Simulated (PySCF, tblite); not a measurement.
# C₁₀H₁₀Fe: changes of charge

Aim: compute the changes of charge of C₁₀H₁₀Fe.

Computed with tblite 0.8.0 and PySCF 2.14.0 and routines of our own; the level stands in each step. Atoms count from 0.

## 1. The starting structure

21 atoms, charge 0, multiplicity 1; geometry from: start built from the parent or by distance geometry.

## 2. Relaxing the molecule with GFN2-xTB

Job settings and geometry (Å):

```
{"job": {"kind": "relax", "xc": "GFN2-xTB", "basis": "xTB"}, "charge": 0, "multiplicity": 1}
Fe     0.016600    -0.004400    -0.004900
C      1.200700     0.008400     1.615100
C      0.393500     1.147600     1.639000
C     -0.983400     0.732600     1.613700
C     -0.987700    -0.711600     1.646600
C      0.359400    -1.153400     1.628600
C      1.213200     0.006900    -1.648400
C      0.386400     1.163600    -1.631700
C     -0.971900     0.707600    -1.637300
C     -0.990600    -0.713900    -1.630500
C      0.367500    -1.156000    -1.643200
H      2.291700    -0.009700     1.619400
H      0.704000     2.192100     1.631800
H     -1.852700     1.358100     1.603000
H     -1.874300    -1.328600     1.614200
H      0.698000    -2.186000     1.639200
H      2.302800     0.007000    -1.614800
H      0.708200     2.178600    -1.620200
H     -1.863700     1.360400    -1.606600
H     -1.852900    -1.348000    -1.605700
H      0.703100    -2.175000    -1.611000
```

The run is started by

```
> OMP_NUM_THREADS=1 python redox_run.py task.json out
```

The driver reads the jobs from task.json and runs them one after another.

The log of the run:

```text
step      E/eV     max force
  0    -804.74580    1.408
  1    -804.82236    0.624
  2    -804.84478    0.325
  3    -804.86658    0.255
  4    -804.87387    0.196
  5    -804.88452    0.214
  6    -804.89957    0.305
  7    -804.92481    0.368
  8    -804.95120    0.360
  9    -804.97057    0.277
 10    -804.98453    0.246
 11    -805.00006    0.285
 12    -805.01565    0.282
 13    -805.02702    0.216
 14    -805.03289    0.208
 15    -805.03582    0.131
 16    -805.03769    0.091
 17    -805.03854    0.052
 18    -805.03891    0.052
 19    -805.03923    0.046
 20    -805.03961    0.056
 21    -805.03989    0.047
 22    -805.04003    0.024
 23    -805.04008    0.018
 24    -805.04013    0.018
 25    -805.04017    0.016
 26    -805.04020    0.012
 27    -805.04022    0.012
 28    -805.04023    0.009
```

Relaxation path:

| step | energy from step 0 (eV) | largest force (eV/Å) |
| --- | --- | --- |
| 0 | 0.0000 | 1.4083 |
| 1 | -0.0766 | 0.6235 |
| 2 | -0.0990 | 0.3253 |
| 3 | -0.1208 | 0.2550 |
| 4 | -0.1281 | 0.1958 |
| 5 | -0.1387 | 0.2143 |
| 6 | -0.1538 | 0.3050 |
| 7 | -0.1790 | 0.3676 |
| 8 | -0.2054 | 0.3600 |
| 9 | -0.2248 | 0.2767 |
| 10 | -0.2387 | 0.2461 |
| 11 | -0.2543 | 0.2853 |
| 12 | -0.2699 | 0.2817 |
| 13 | -0.2812 | 0.2162 |
| 14 | -0.2871 | 0.2079 |
| 15 | -0.2900 | 0.1309 |
| 16 | -0.2919 | 0.0909 |
| 17 | -0.2927 | 0.0521 |
| 18 | -0.2931 | 0.0523 |
| 19 | -0.2934 | 0.0457 |
| 20 | -0.2938 | 0.0556 |
| 21 | -0.2941 | 0.0468 |
| 22 | -0.2942 | 0.0237 |
| 23 | -0.2943 | 0.0180 |
| 24 | -0.2943 | 0.0179 |
| 25 | -0.2944 | 0.0162 |
| 26 | -0.2944 | 0.0122 |
| 27 | -0.2944 | 0.0122 |
| 28 | -0.2944 | 0.0093 |

Distances of close pairs at the start and the end, largest changes first:

| bond | before (Å) | after (Å) | change (Å) |
| --- | --- | --- | --- |
| Fe0–C1 | 2.007 | 2.160 | +0.153 |
| Fe0–C5 | 2.026 | 2.159 | +0.132 |
| Fe0–C10 | 2.033 | 2.159 | +0.126 |
| Fe0–C6 | 2.033 | 2.158 | +0.125 |
| Fe0–C8 | 2.037 | 2.159 | +0.122 |
| Fe0–C7 | 2.037 | 2.158 | +0.121 |
| Fe0–C9 | 2.040 | 2.159 | +0.119 |
| Fe0–C3 | 2.040 | 2.158 | +0.117 |

The next job starts from the end point, and lists it.

## 3. Infrared spectrum with GFN2-xTB

Job settings and geometry (Å):

```
{"job": {"kind": "ir", "xc": "GFN2-xTB", "basis": "xTB"}, "charge": 0, "multiplicity": 1}
Fe     0.000091     0.003143    -0.000669
C      1.199797    -0.000315     1.795699
C      0.374794     1.147509     1.791872
C     -0.971723     0.717255     1.788665
C     -0.978941    -0.696316     1.790282
C      0.363240    -1.139785     1.794300
C      1.202044     0.000839    -1.793400
C      0.371606     1.144869    -1.793435
C     -0.973077     0.708956    -1.793530
C     -0.973949    -0.704500    -1.793028
C      0.370302    -1.142092    -1.792801
H      2.274565    -0.006060     1.861818
H      0.711901     2.168586     1.851320
H     -1.838019     1.353580     1.847381
H     -1.852091    -1.323496     1.848920
H      0.690758    -2.163600     1.856278
H      2.277153     0.000281    -1.852502
H      0.704432     2.167024    -1.853144
H     -1.842349     1.341363    -1.853561
H     -1.843943    -1.336277    -1.852358
H      0.701303    -2.164882    -1.851823
```

The log of the run:

```text
mode    cm-1     km/mol
  1      12.8      0.00
  2      91.7      0.00
  3      91.9      0.00
  4     135.4      0.00
  5     221.7      0.00
  6     221.8      0.00
  7     310.8      7.37
  8     370.7      9.96
  9     370.9      9.89
 10     520.0      0.00
 11     520.0      0.00
 12     527.7      0.00
 13     527.7      0.00
 14     760.4      6.26
 15     767.3      0.00
 16     771.3      0.00
 17     771.3      0.00
 18     774.5      0.00
 19     774.9      0.00
 20     781.9      0.00
 21     781.9      0.00
 22     789.7     11.71
 23     790.1     11.68
 24     817.6      0.01
 25     817.7      0.01
 26     827.9      0.00
 27     828.1      0.00
 28    1031.4      0.03
 29    1031.6      0.01
 30    1032.8     11.08
 31    1033.0     11.09
 32    1060.2      0.00
 33    1060.4      0.00
 34    1066.4      0.00
 35    1066.5      0.01
 36    1165.2      0.00
 37    1171.6     17.26
 38    1209.6      0.00
 39    1209.8      0.01
 40    1343.6      0.00
 41    1343.6      0.00
 42    1370.9      0.00
 43    1371.0      0.00
 44    1408.7     16.10
 45    1408.9     15.88
 46    1410.2      0.11
 47    1410.4      0.04
 48    3101.1      0.12
 49    3101.7      0.35
 50    3105.6      0.16
 51    3106.1      0.24
 52    3117.9    109.16
 53    3118.5     54.58
 54    3119.2    132.96
 55    3119.5     10.29
 56    3124.2      0.93
 57    3125.5     19.55
ZPE 420.624  H(298)-E 450.432  G(298)-E 332.645 kJ/mol  S 395.06 J/(mol K)
```

The strongest bands and the atoms that carry them (share of the mass-weighted mode):

| cm⁻¹ | km/mol | atoms |
| --- | --- | --- |
| 790 | 11.7 | H13 16 %, H18 16 %, H15 13 %, H20 12 % |
| 1172 | 17.3 |  |
| 1409 | 16.1 | C8 11 %, C10 10 % |
| 1409 | 15.9 |  |
| 3118 | 109.2 | H12 33 %, H14 28 %, H11 18 % |
| 3118 | 54.6 | H19 31 %, H16 28 %, H18 14 %, H17 13 % |
| 3119 | 133.0 | H13 21 %, H15 19 %, H11 18 %, H20 15 % |
| 3126 | 19.6 | H13 13 %, H14 12 %, H17 11 % |

## 4. Single point (C₁₀H₁₀Fe): TPSS-D3(BJ)/ma-def2-SVP

Geometry: PBE0-D3(BJ)/def2-SVP.

Job settings and geometry (Å):

```
{"job": {"kind": "sp", "xc": "TPSS", "basis": "ma-def2-SVP", "d3": "d3bj", "grid": 3}, "charge": 0, "multiplicity": 1}
Fe     0.000321     0.001711     0.000374
C      1.211434    -0.000304     1.638148
C      0.376095     1.155187     1.635854
C     -0.980919     0.717968     1.634323
C     -0.984428    -0.707779     1.635260
C      0.370408    -1.151654     1.637345
C      1.212814     0.001082    -1.637397
C      0.374985     1.154611    -1.636754
C     -0.980939     0.714428    -1.636074
C     -0.981281    -0.711200    -1.635850
C      0.374426    -1.152037    -1.636375
H      2.300191    -0.003008     1.619510
H      0.715138     2.189793     1.615236
H     -1.860150     1.359983     1.611914
H     -1.866789    -1.345515     1.613711
H      0.704361    -2.187940     1.618152
H      2.301558     0.000811    -1.617774
H      0.711723     2.189982    -1.616711
H     -1.861608     1.354517    -1.614996
H     -1.862252    -1.350867    -1.614579
H      0.710647    -2.187569    -1.616088
```

The log of the run:

```text
coarse grid: 83976 points
cycle   1  E = -1636.9589731950  dE =  1.410e+01  |g| = 5.843e+00  |ddm| = 3.742e+01
cycle   2  E = -1586.8301386031  dE =  5.013e+01  |g| = 1.375e+01  |ddm| = 4.468e+02
cycle   3  E = -1636.2759867853  dE = -4.945e+01  |g| = 7.188e+00  |ddm| = 3.762e+02
cycle   4  E = -1645.2555841544  dE = -8.980e+00  |g| = 5.296e+00  |ddm| = 7.085e+01
cycle   5  E = -1644.7532443028  dE =  5.023e-01  |g| = 5.519e+00  |ddm| = 8.974e+00
cycle   6  E = -1645.6948451161  dE = -9.416e-01  |g| = 5.222e+00  |ddm| = 5.267e+00
cycle   7  E = -1645.8436611460  dE = -1.488e-01  |g| = 5.167e+00  |ddm| = 1.227e+00
cycle   8  E = -1645.9836533344  dE = -1.400e-01  |g| = 5.102e+00  |ddm| = 9.924e-01
cycle   9  E = -1644.8355547701  dE =  1.148e+00  |g| = 5.506e+00  |ddm| = 3.575e+00
cycle  10  E = -1621.7084555395  dE =  2.313e+01  |g| = 9.803e+00  |ddm| = 3.636e+03
cycle  11  E = -1650.3635739490  dE = -2.866e+01  |g| = 9.214e-01  |ddm| = 3.639e+03
cycle  12  E = -1650.1643308000  dE =  1.992e-01  |g| = 1.351e+00  |ddm| = 7.955e+00
cycle  13  E = -1650.5740662608  dE = -4.097e-01  |g| = 3.945e-01  |ddm| = 5.479e+00
cycle  14  E = -1650.6011286133  dE = -2.706e-02  |g| = 9.313e-02  |ddm| = 1.623e+00
cycle  15  E = -1650.6028613732  dE = -1.733e-03  |g| = 4.335e-02  |ddm| = 4.315e-01
cycle  16  E = -1650.6033069533  dE = -4.456e-04  |g| = 1.385e-02  |ddm| = 1.836e-01
cycle  17  E = -1650.6033421584  dE = -3.521e-05  |g| = 2.844e-03  |ddm| = 5.856e-02
cycle  18  E = -1650.6033434475  dE = -1.289e-06  |g| = 1.117e-03  |ddm| = 1.399e-02
final grid: 260168 points
cycle  19  E = -1650.6035676577  dE =  2.052e-06  |g| = 4.012e-03  |ddm| = 5.491e-02
cycle  20  E = -1650.6034171688  dE =  1.505e-04  |g| = 3.278e-02  |ddm| = 9.824e-02
cycle  21  E = -1650.6035669194  dE = -1.498e-04  |g| = 4.114e-03  |ddm| = 9.067e-02
cycle  22  E = -1650.6035704378  dE = -3.518e-06  |g| = 3.239e-04  |ddm| = 1.252e-02
cycle  23  E = -1650.6035704652  dE = -2.742e-08  |g| = 7.148e-05  |ddm| = 1.429e-03
cycle  24  E = -1650.6035704664  dE = -1.151e-09  |g| = 1.665e-05  |ddm| = 3.600e-04
converged SCF energy = -1650.6035704664
```

It took 2.8 min on 1 thread of Intel Xeon 6975P-C, shared host; peak memory 0.71 GiB.

## 5. Geometry optimisation with GFN2-xTB

This step treats C₁₀H₁₀Fe+ (doublet).

Job settings and geometry (Å):

```
{"job": {"kind": "relax", "xc": "GFN2-xTB", "basis": "xTB"}, "charge": 1, "multiplicity": 2}
Fe     0.014200    -0.002200    -0.005700
C      1.192000     0.008200     1.739000
C      0.395200     1.145700     1.720700
C     -0.983000     0.739100     1.635200
C     -0.990300    -0.708800     1.670100
C      0.355800    -1.147800     1.713800
C      1.205100     0.007900    -1.772200
C      0.386100     1.161300    -1.714900
C     -0.972800     0.711000    -1.659800
C     -0.991700    -0.714400    -1.653300
C      0.366700    -1.151100    -1.727000
H      2.284400    -0.012400     1.774600
H      0.713900     2.188700     1.726000
H     -1.849100     1.369500     1.612300
H     -1.876400    -1.327100     1.626300
H      0.697900    -2.180600     1.738500
H      2.296000     0.007700    -1.769900
H      0.713900     2.175500    -1.716700
H     -1.862700     1.367000    -1.617600
H     -1.852200    -1.351500    -1.616700
H      0.708000    -2.169600    -1.707500
```

The log of the run:

```text
step      E/eV     max force
  0    -793.38025    1.558
  1    -793.45609    0.625
  2    -793.47748    0.281
  3    -793.49728    0.256
  4    -793.50433    0.200
  5    -793.51306    0.198
  6    -793.52625    0.268
  7    -793.55172    0.406
  8    -793.58188    0.440
  9    -793.60461    0.420
 10    -793.61976    0.376
 11    -793.63190    0.301
 12    -793.64237    0.271
 13    -793.65085    0.180
 14    -793.65522    0.104
 15    -793.65736    0.091
 16    -793.65914    0.103
 17    -793.66045    0.068
 18    -793.66109    0.055
 19    -793.66141    0.047
 20    -793.66167    0.041
 21    -793.66188    0.036
 22    -793.66199    0.021
 23    -793.66204    0.015
 24    -793.66207    0.018
 25    -793.66212    0.021
 26    -793.66216    0.019
 27    -793.66219    0.013
 28    -793.66222    0.012
 29    -793.66224    0.013
 30    -793.66227    0.011
 31    -793.66228    0.007
```

The steps of the relaxation:

| step | energy from step 0 (eV) | largest force (eV/Å) |
| --- | --- | --- |
| 0 | 0.0000 | 1.5585 |
| 1 | -0.0758 | 0.6250 |
| 2 | -0.0972 | 0.2807 |
| 3 | -0.1170 | 0.2563 |
| 4 | -0.1241 | 0.2001 |
| 5 | -0.1328 | 0.1980 |
| 6 | -0.1460 | 0.2685 |
| 7 | -0.1715 | 0.4060 |
| 8 | -0.2016 | 0.4402 |
| 9 | -0.2244 | 0.4195 |
| 10 | -0.2395 | 0.3755 |
| 11 | -0.2516 | 0.3006 |
| 12 | -0.2621 | 0.2706 |
| 13 | -0.2706 | 0.1803 |
| 14 | -0.2750 | 0.1038 |
| 15 | -0.2771 | 0.0910 |
| 16 | -0.2789 | 0.1026 |
| 17 | -0.2802 | 0.0683 |
| 18 | -0.2808 | 0.0553 |
| 19 | -0.2812 | 0.0472 |
| 20 | -0.2814 | 0.0408 |
| 21 | -0.2816 | 0.0365 |
| 22 | -0.2817 | 0.0208 |
| 23 | -0.2818 | 0.0152 |
| 24 | -0.2818 | 0.0178 |
| 25 | -0.2819 | 0.0206 |
| 26 | -0.2819 | 0.0185 |
| 27 | -0.2819 | 0.0134 |
| 28 | -0.2820 | 0.0124 |
| 29 | -0.2820 | 0.0133 |
| 30 | -0.2820 | 0.0108 |
| 31 | -0.2820 | 0.0073 |

Distances of close pairs at the start and the end, largest changes first:

| bond | before (Å) | after (Å) | change (Å) |
| --- | --- | --- | --- |
| Fe0–C8 | 2.054 | 2.183 | +0.129 |
| Fe0–C9 | 2.058 | 2.184 | +0.126 |
| Fe0–C3 | 2.058 | 2.183 | +0.125 |
| Fe0–C5 | 2.094 | 2.202 | +0.107 |
| Fe0–C1 | 2.105 | 2.212 | +0.107 |
| Fe0–C4 | 2.078 | 2.184 | +0.106 |
| Fe0–C10 | 2.099 | 2.202 | +0.102 |
| Fe0–C7 | 2.101 | 2.200 | +0.099 |

The end geometry stands in the next job.

## 6. Vibrational analysis with GFN2-xTB

Job settings and geometry (Å):

```
{"job": {"kind": "ir", "xc": "GFN2-xTB", "basis": "xTB"}, "charge": 1, "multiplicity": 2}
Fe     0.020968     0.004708    -0.000737
C      1.199009    -0.000423     1.871523
C      0.376454     1.150351     1.844757
C     -0.972507     0.723436     1.805427
C     -0.982756    -0.692334     1.808956
C      0.359651    -1.139050     1.849642
C      1.202076     0.001695    -1.870111
C      0.372108     1.147176    -1.847211
C     -0.973965     0.711415    -1.810567
C     -0.975141    -0.704244    -1.810513
C      0.370146    -1.142275    -1.847395
H      2.270244    -0.008286     1.978530
H      0.713297     2.169060     1.931911
H     -1.838443     1.360747     1.859493
H     -1.857425    -1.317094     1.866353
H      0.682047    -2.162128     1.940500
H      2.273584     0.000954    -1.973065
H      0.702266     2.168081    -1.933315
H     -1.843782     1.342764    -1.868125
H     -1.845701    -1.334633    -1.868112
H      0.698696    -2.163808    -1.932852
```

The log of the run:

```text
mode    cm-1     km/mol
  1       3.8      0.01
  2      65.6      1.22
  3      66.3      1.20
  4     153.1      0.00
  5     214.5      0.08
  6     214.7      0.02
  7     299.9     11.53
  8     300.5     11.43
  9     334.9     13.27
 10     482.4      0.00
 11     483.7      0.00
 12     502.8      0.01
 13     505.5      0.01
 14     766.1      0.00
 15     766.1      0.02
 16     775.3     40.80
 17     780.5      0.38
 18     782.2      0.01
 19     782.4      0.00
 20     807.6      0.03
 21     807.7      0.08
 22     815.7      9.84
 23     815.9      9.65
 24     837.6      0.00
 25     837.9      0.01
 26     839.0      0.02
 27     839.2      0.02
 28    1024.0     18.17
 29    1024.1     17.88
 30    1024.3      1.09
 31    1024.3      1.15
 32    1048.7      0.01
 33    1049.4      0.01
 34    1057.3      0.01
 35    1057.5      0.02
 36    1158.3      0.00
 37    1165.9      0.20
 38    1191.7      0.03
 39    1192.0      0.01
 40    1303.6      0.00
 41    1304.8      0.00
 42    1348.7      0.00
 43    1350.4      0.00
 44    1389.4      0.52
 45    1389.4      0.52
 46    1392.4      0.00
 47    1392.4      0.00
 48    3116.6      0.03
 49    3116.9      0.02
 50    3118.4      0.04
 51    3118.9      0.05
 52    3130.9      0.03
 53    3131.4      0.02
 54    3133.2      0.00
 55    3133.4      0.01
 56    3134.4      0.11
 57    3137.1      2.36
ZPE 418.937  H(298)-E 449.526  G(298)-E 323.075 kJ/mol  S 424.12 J/(mol K)
```

Which atoms move in the most intense modes:

| cm⁻¹ | km/mol | atoms |
| --- | --- | --- |
| 300 | 11.5 | Fe0 55 % |
| 300 | 11.4 | Fe0 55 % |
| 335 | 13.3 | Fe0 69 % |
| 775 | 40.8 | H16 11 %, H20 10 %, H17 10 % |
| 816 | 9.8 | H12 17 %, H17 15 %, H14 12 %, H19 12 % |
| 816 | 9.7 | H13 17 %, H18 15 %, H11 15 %, H16 13 % |
| 1024 | 18.2 | H20 20 %, H18 20 % |
| 1024 | 17.9 | H19 23 %, H16 16 %, H17 13 % |

## 7. Single point (C₁₀H₁₀Fe): TPSS-D3(BJ)/ma-def2-SVP

Geometry: PBE0-D3(BJ)/def2-SVP, that of another charge or spin state.

Job settings and geometry (Å):

```
{"job": {"kind": "sp", "xc": "TPSS", "basis": "ma-def2-SVP", "d3": "d3bj", "grid": 3}, "charge": 0, "multiplicity": 1}
Fe    -0.002085     0.003936    -0.000460
C      1.202683    -0.000421     1.761993
C      0.377742     1.153263     1.717496
C     -0.980490     0.724463     1.655781
C     -0.987033    -0.704961     1.658772
C      0.366789    -1.146090     1.722546
C      1.204666     0.002106    -1.761241
C      0.374618     1.152274    -1.719956
C     -0.981820     0.717790    -1.658545
C     -0.982312    -0.711674    -1.658558
C      0.373589    -1.147170    -1.720175
H      2.292828    -0.005696     1.774695
H      0.725042     2.186384     1.709415
H     -1.856501     1.371453     1.621180
H     -1.868898    -1.344053     1.625808
H      0.704226    -2.182512     1.717501
H      2.294825     0.001558    -1.772900
H      0.717398     2.186924    -1.713183
H     -1.860585     1.361140    -1.625961
H     -1.861540    -1.354379    -1.625515
H      0.715525    -2.182106    -1.712662
```

The log of the run:

```text
coarse grid: 83976 points
cycle   1  E = -1636.6947083817  dE =  1.427e+01  |g| = 5.742e+00  |ddm| = 3.516e+01
cycle   2  E = -1584.0452429972  dE =  5.265e+01  |g| = 1.349e+01  |ddm| = 4.246e+02
cycle   3  E = -1636.1862576409  dE = -5.214e+01  |g| = 7.082e+00  |ddm| = 3.535e+02
cycle   4  E = -1645.2974890790  dE = -9.111e+00  |g| = 5.217e+00  |ddm| = 7.362e+01
cycle   5  E = -1645.0396674926  dE =  2.578e-01  |g| = 5.375e+00  |ddm| = 6.661e+00
cycle   6  E = -1645.5612277516  dE = -5.216e-01  |g| = 5.207e+00  |ddm| = 2.589e+00
cycle   7  E = -1645.5793809493  dE = -1.815e-02  |g| = 5.200e+00  |ddm| = 9.762e-02
cycle   8  E = -1645.6240837233  dE = -4.470e-02  |g| = 5.172e+00  |ddm| = 8.769e-01
cycle   9  E = -1645.2443977896  dE =  3.797e-01  |g| = 5.300e+00  |ddm| = 4.053e+00
cycle  10  E = -1632.8678935803  dE =  1.238e+01  |g| = 6.232e+00  |ddm| = 1.753e+02
cycle  11  E = -1646.3273399479  dE = -1.346e+01  |g| = 4.930e+00  |ddm| = 1.765e+02
...
cycle  74  E = -1650.5631191573  dE = -8.278e-02  |g| = 4.285e-01  |ddm| = 1.818e+00
cycle  75  E = -1650.5908043914  dE = -2.769e-02  |g| = 1.602e-01  |ddm| = 1.506e+00
cycle  76  E = -1650.5971276153  dE = -6.323e-03  |g| = 3.017e-02  |ddm| = 6.107e-01
cycle  77  E = -1650.5971230085  dE =  4.607e-06  |g| = 3.115e-02  |ddm| = 1.735e-01
cycle  78  E = -1650.5973215890  dE = -1.986e-04  |g| = 5.264e-03  |ddm| = 8.941e-02
cycle  79  E = -1650.5973147123  dE =  6.877e-06  |g| = 8.891e-03  |ddm| = 3.154e-02
cycle  80  E = -1650.5973271688  dE = -1.246e-05  |g| = 5.146e-04  |ddm| = 2.312e-02
cycle  81  E = -1650.5973272134  dE = -4.464e-08  |g| = 2.960e-04  |ddm| = 3.122e-03
cycle  82  E = -1650.5973272284  dE = -1.493e-08  |g| = 2.105e-04  |ddm| = 1.317e-03
cycle  83  E = -1650.5973272358  dE = -7.391e-09  |g| = 6.419e-05  |ddm| = 7.824e-04
converged SCF energy = -1650.5973272358
```

It took 10 min on 1 thread of Intel Xeon 6975P-C, shared host; peak memory 0.72 GiB.

## 8. Single point (C10H10Fe+ (doublet)): TPSS-D3(BJ)/ma-def2-SVP

Geometry: PBE0-D3(BJ)/def2-SVP.

The job, as its differences from that of step 7:

```diff
@@ -1,2 +1,2 @@
-{"job": {"kind": "sp", "xc": "TPSS", "basis": "ma-def2-SVP", "d3": "d3bj", "grid": 3}, "charge": 0, "multiplicity": 1}
+{"job": {"kind": "sp", "xc": "TPSS", "basis": "ma-def2-SVP", "d3": "d3bj", "grid": 3}, "charge": 1, "multiplicity": 2}
 Fe    -0.002085     0.003936    -0.000460
```

The log of the run:

```text
final grid: 260168 points
cycle   1  E = -1650.3578745017  dE =  3.579e-08  |g| = 3.409e-04  |ddm| = 8.429e-04
cycle   2  E = -1650.3578722838  dE =  2.218e-06  |g| = 2.695e-03  |ddm| = 5.669e-03
cycle   3  E = -1650.3578745273  dE = -2.243e-06  |g| = 1.576e-04  |ddm| = 5.087e-03
cycle   4  E = -1650.3578745400  dE = -1.275e-08  |g| = 1.792e-05  |ddm| = 4.585e-04
cycle   5  E = -1650.3578745402  dE = -1.965e-10  |g| = 4.518e-06  |ddm| = 5.999e-05
converged SCF energy = -1650.3578745402
```

It took 19 min on 1 thread of Intel Xeon 6975P-C, shared host; peak memory 0.77 GiB.

## 9. Single point (C10H10Fe): TPSS-D3(BJ)/ma-def2-SVP in dimethylsulfoxide

Geometry: PBE0-D3(BJ)/def2-SVP.

Job settings and geometry (Å):

```
{"job": {"kind": "sp", "xc": "TPSS", "basis": "ma-def2-SVP", "d3": "d3bj", "grid": 3, "solvent": "dimethylsulfoxide"}, "charge": 0, "multiplicity": 1}
Fe     0.000321     0.001711     0.000374
C      1.211434    -0.000304     1.638148
C      0.376095     1.155187     1.635854
C     -0.980919     0.717968     1.634323
C     -0.984428    -0.707779     1.635260
C      0.370408    -1.151654     1.637345
C      1.212814     0.001082    -1.637397
C      0.374985     1.154611    -1.636754
C     -0.980939     0.714428    -1.636074
C     -0.981281    -0.711200    -1.635850
C      0.374426    -1.152037    -1.636375
H      2.300191    -0.003008     1.619510
H      0.715138     2.189793     1.615236
H     -1.860150     1.359983     1.611914
H     -1.866789    -1.345515     1.613711
H      0.704361    -2.187940     1.618152
H      2.301558     0.000811    -1.617774
H      0.711723     2.189982    -1.616711
H     -1.861608     1.354517    -1.614996
H     -1.862252    -1.350867    -1.614579
H      0.710647    -2.187569    -1.616088
```

The log of the run:

```text
final grid: 260168 points
cycle   1  E = -1650.6087541593  dE = -3.555e-04  |g| = 2.639e-02  |ddm| = 1.662e+00
cycle   2  E = -1650.6074710125  dE =  1.283e-03  |g| = 9.714e-02  |ddm| = 3.828e-01
cycle   3  E = -1650.6079913279  dE = -5.203e-04  |g| = 7.965e-02  |ddm| = 4.106e-01
cycle   4  E = -1650.6089377669  dE = -9.464e-04  |g| = 2.295e-03  |ddm| = 2.188e-01
cycle   5  E = -1650.6089388008  dE = -1.034e-06  |g| = 9.605e-04  |ddm| = 1.143e-02
cycle   6  E = -1650.6089389618  dE = -1.610e-07  |g| = 2.352e-04  |ddm| = 5.881e-03
cycle   7  E = -1650.6089389691  dE = -7.289e-09  |g| = 8.128e-05  |ddm| = 8.620e-04
converged SCF energy = -1650.6089389691
```

It took 52 s on 1 thread of Intel Xeon 6975P-C, shared host; peak memory 1.4 GiB.

[end of part 1 of 2]
